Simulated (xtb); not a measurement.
**C4H11AlF− (SMILES [CH3][AlH2-][CH](C)CF): GFN2-xTB**

What is the energy change on altering one bond length of C4H11AlF− at GFN2-xTB? 

The results are computed with xtb 6.7.1.

3 further runs of the same task are left out: 3 set aside as unsound or not needed.

## (1) The system as given

The species is C4H11AlF− (17 atoms), meant as a singlet with charge -1. As SMILES, `[CH3][AlH2-][CH](C)CF`. The shape comes from GFN2-xTB, which is rough for such elements, and wasn't checked as a minimum. This is one conformer, not always the lowest.

Bond lengths: C1–Al2 2.041 Å, Al2–C3 2.093 Å, C3–C4 1.531 Å, C3–C5 1.520 Å, C5–F6 1.385 Å, C1–H7 1.100 Å, C1–H8 1.099 Å, C1–H9 1.099 Å, Al2–H10 1.598 Å, Al2–H11 1.614 Å, C3–H12 1.106 Å, C4–H13 1.098 Å, C4–H14 1.090 Å, C4–H15 1.089 Å, C5–H16 1.108 Å, C5–H17 1.097 Å. Some angles: C1–Al2–C3 108.9°, Al2–C3–C4 108.0°, Al2–C3–C5 118.2°, C4–C3–C5 107.5°, C3–C5–F6 112.5°, C1–Al2–H10 111.5°, C1–Al2–H11 111.7°, C3–Al2–H10 110.6°, C3–Al2–H11 103.6°, Al2–C1–H7 110.4°.

## (2) Energy and gradient at GFN2-xTB

Contents of input.inp:

```
$chrg -1
$spin 0
$end
```

Contents of start.xyz:

```xyz
17

C     -0.71758000    -2.21842000     0.14872000
Al     1.01695000    -1.14951000     0.02203000
C      0.55591000     0.89195000     0.03294000
C     -0.07213000     1.24150000    -1.31872000
C     -0.37374000     1.41353000     1.11602000
F      0.21404000     1.39895000     2.37047000
H     -0.52593000    -3.28392000    -0.04367000
H     -1.50741000    -1.93605000    -0.56197000
H     -1.18844000    -2.18743000     1.14105000
H      2.01340000    -1.50742000     1.21912000
H      1.74977000    -1.36661000    -1.39943000
H      1.48015000     1.49382000     0.11384000
H     -0.18968000     2.32276000    -1.47279000
H     -1.05634000     0.78063000    -1.40642000
H      0.55340000     0.84244000    -2.11593000
H     -0.67565000     2.46745000     0.95710000
H     -1.27672000     0.79632000     1.19765000
```

Run with:

```
xtb start.xyz --grad -I input.inp --gfn 2 > run.log 2> xtb.err
```

Log:

```text
* xtb version 6.7.1
[...]
          :  # basis functions                  41          :
[...]
          :  # electrons                        38          :
[...]
          :  Hamiltonian                  GFN2-xTB          :
[...]
          :  net charge                         -1          :
          :  unpaired electrons                  0          :
[...]
   *** convergence criteria satisfied after 13 iterations ***
[...]
         ::                     SUMMARY                     ::
         :::::::::::::::::::::::::::::::::::::::::::::::::::::
         :: total energy             -20.176042486472 Eh    ::
         :: gradient norm              0.000411150179 Eh/a0 ::
         :: HOMO-LUMO gap              6.470151192349 eV    ::
         ::.................................................::
         :: SCC energy               -20.374031424362 Eh    ::
         :: -> isotropic ES            0.139065283825 Eh    ::
         :: -> anisotropic ES          0.019753468090 Eh    ::
         :: -> anisotropic XC          0.001878979603 Eh    ::
         :: -> dispersion             -0.012465503637 Eh    ::
         :: repulsion energy           0.197988937890 Eh    ::
         :: add. restraining           0.000000000000 Eh    ::
         :: total charge              -1.000000000000 e     ::
         :::::::::::::::::::::::::::::::::::::::::::::::::::::
[...]
        19        2.0000           -0.1813938              -4.9360 (HOMO)
        20                          0.0563799               1.5342 (LUMO)
[...]
     #   Z          covCN         q      C6AA      α(0)
     1   6          3.598    -0.197    25.073     7.246
     2  13          3.401     0.252    96.006    19.966
     3   6          3.688    -0.150    23.620     6.956
     4   6          3.780    -0.081    22.071     6.693
     5   6          3.615     0.126    18.971     6.285
     6   9          0.783    -0.285    12.155     4.118
     7   1          0.923    -0.035     3.734     3.022
     8   1          0.923    -0.025     3.538     2.941
     9   1          0.923    -0.022     3.464     2.910
    10   1          0.867    -0.280    19.544     6.924
    11   1          0.861    -0.297    22.191     7.379
    12   1          0.922    -0.021     3.453     2.906
    13   1          0.923    -0.020     3.433     2.898
    14   1          0.924     0.006     2.964     2.692
[...]
     #   Z sym  total        # sym  WBO       # sym  WBO       # sym  WBO
 ---------------------------------------------------------------------------
     1   6      3.819 --     7      0.954     8      0.950     9      0.949
                             2      0.880
     2  13      3.546 --     1      0.880    10      0.839    11      0.831
                             3      0.748
     3   6      3.790 --     4      1.000     5      0.992    12      0.950
                             2      0.748
     4   6      3.994 --     3      1.000    14      0.985    13      0.981
                            15      0.978
     5   6      3.875 --     3      0.992    17      0.972    16      0.966
                             6      0.913
     6   9      0.977 --     5      0.913
     7   1      0.999 --     1      0.954
     8   1      0.999 --     1      0.950
[...]
molecular dipole:
                 x           y           z       tot (Debye)
 q only:       -1.553       1.251      -0.797
   full:       -2.041       1.460      -0.874       6.754
molecular quadrupole (traceless):
[...]
          | TOTAL ENERGY              -20.176042486472 Eh   |
          | GRADIENT NORM               0.000411150179 Eh/α |
          | HOMO-LUMO GAP               6.470151192349 eV   |
           -------------------------------------------------
[...]
```

Standard error:

```text
normal termination of xtb
```

Run time: 0.042 s. Hardware: 1 thread of Arm Neoverse N1, shared host.

## (3) The distorted shape at the same level

input.inp is that of step 2.

Contents of mol.xyz:

```xyz
17

C     -0.58215600    -2.12585400     0.13647800
Al     1.15237400    -1.05694400     0.00978800
C      0.69133400     0.98451600     0.02069800
C      0.06329400     1.33406600    -1.33096200
C     -0.23831600     1.50609600     1.10377800
F      0.34946400     1.49151600     2.35822800
H     -0.39050600    -3.19135400    -0.05591200
H     -1.37198600    -1.84348400    -0.57421200
H     -1.05301600    -2.09486400     1.12880800
H      2.14882400    -1.41485400     1.20687800
H      1.88519400    -1.27404400    -1.41167200
H      1.61557400     1.58638600     0.10159800
H     -0.05425600     2.41532600    -1.48503200
H     -0.92091600     0.87319600    -1.41866200
H      0.68882400     0.93500600    -2.12817200
H     -0.54022600     2.56001600     0.94485800
H     -1.27672000     0.79632000     1.19765000
```

Run with:

```
xtb --grad --gfn 2 --input input.inp -- mol.xyz > out.txt
```

Log:

```text
* xtb version 6.7.1
[...]
          :  # basis functions                  41          :
[...]
          :  # electrons                        38          :
[...]
          :  Hamiltonian                  GFN2-xTB          :
[...]
          :  net charge                         -1          :
          :  unpaired electrons                  0          :
[...]
   *** convergence criteria satisfied after 13 iterations ***
[...]
         ::                     SUMMARY                     ::
         :::::::::::::::::::::::::::::::::::::::::::::::::::::
         :: total energy             -20.165664214610 Eh    ::
         :: gradient norm              0.071099423627 Eh/a0 ::
         :: HOMO-LUMO gap              6.469520599035 eV    ::
         ::.................................................::
         :: SCC energy               -20.352051100322 Eh    ::
         :: -> isotropic ES            0.138160455381 Eh    ::
         :: -> anisotropic ES          0.020271938564 Eh    ::
         :: -> anisotropic XC          0.002815133338 Eh    ::
         :: -> dispersion             -0.012533709787 Eh    ::
         :: repulsion energy           0.186386885712 Eh    ::
         :: add. restraining           0.000000000000 Eh    ::
         :: total charge              -1.000000000000 e     ::
         :::::::::::::::::::::::::::::::::::::::::::::::::::::
[...]
        19        2.0000           -0.1816259              -4.9423 (HOMO)
        20                          0.0561246               1.5272 (LUMO)
[...]
     #   Z          covCN         q      C6AA      α(0)
     1   6          3.598    -0.196    25.059     7.243
     2  13          3.401     0.252    96.004    19.966
     3   6          3.688    -0.148    23.571     6.949
     4   6          3.780    -0.082    22.083     6.695
     5   6          3.520     0.135    19.603     6.528
     6   9          0.783    -0.278    12.072     4.104
     7   1          0.923    -0.035     3.747     3.027
     8   1          0.923    -0.025     3.533     2.940
     9   1          0.923    -0.021     3.452     2.906
    10   1          0.867    -0.281    19.561     6.926
    11   1          0.861    -0.296    22.005     7.348
    12   1          0.922    -0.018     3.397     2.883
    13   1          0.923    -0.020     3.432     2.897
    14   1          0.924     0.008     2.931     2.677
[...]
     #   Z sym  total        # sym  WBO       # sym  WBO       # sym  WBO
 ---------------------------------------------------------------------------
     1   6      3.820 --     7      0.954     8      0.950     9      0.949
                             2      0.880
     2  13      3.547 --     1      0.880    10      0.839    11      0.831
                             3      0.743
     3   6      3.788 --     4      1.001     5      0.996    12      0.947
                             2      0.743
     4   6      3.994 --     3      1.001    14      0.985    13      0.981
                            15      0.978
     5   6      3.869 --     3      0.996    16      0.966    17      0.949
                             6      0.920
     6   9      0.993 --     5      0.920
     7   1      0.999 --     1      0.954
     8   1      0.999 --     1      0.950
[...]
molecular dipole:
                 x           y           z       tot (Debye)
 q only:       -1.731       1.117      -0.789
   full:       -2.220       1.327      -0.854       6.923
molecular quadrupole (traceless):
[...]
          | TOTAL ENERGY              -20.165664214610 Eh   |
          | GRADIENT NORM               0.071099423627 Eh/α |
          | HOMO-LUMO GAP               6.469520599035 eV   |
           -------------------------------------------------
[...]
```

Standard error:

```text
normal termination of xtb
```

Run time: 0.038 s. Hardware: 1 thread of Arm Neoverse N1, shared host.

## (4) Results

Level: GFN2-xTB.

| quantity | value |
| --- | --- |
| first shape: total energy | -20.17604 Eh |
| first shape: HOMO energy | -4.94 eV |
| first shape: LUMO energy | 1.53 eV |
| first shape: HOMO–LUMO gap | 6.47 eV |
| first shape: dispersion energy | -32.73 kJ/mol |
| first shape: largest force on an atom | 0.012 eV/Å |
| first shape: mean polarisability (D4 model) | 90.9 bohr³ |
| distorted shape: total energy | -20.16566 Eh |
| distorted shape: HOMO energy | -4.94 eV |
| distorted shape: LUMO energy | 1.53 eV |
| distorted shape: HOMO–LUMO gap | 6.47 eV |
| distorted shape: dispersion energy | -32.91 kJ/mol |
| distorted shape: largest force on an atom | 2.877 eV/Å |
| distorted shape: mean polarisability (D4 model) | 91.3 bohr³ |
| energy change with the C5–H17 bond stretched from 1.097 to 1.261 Å | 0.282 eV |

What this shows: With the C5–H17 bond stretched from 1.097 to 1.261 Å the energy rises by 0.28 eV (6.5 kcal/mol). Mulliken charges (first shape) run from -0.30 on H11 to +0.25 on Al2.
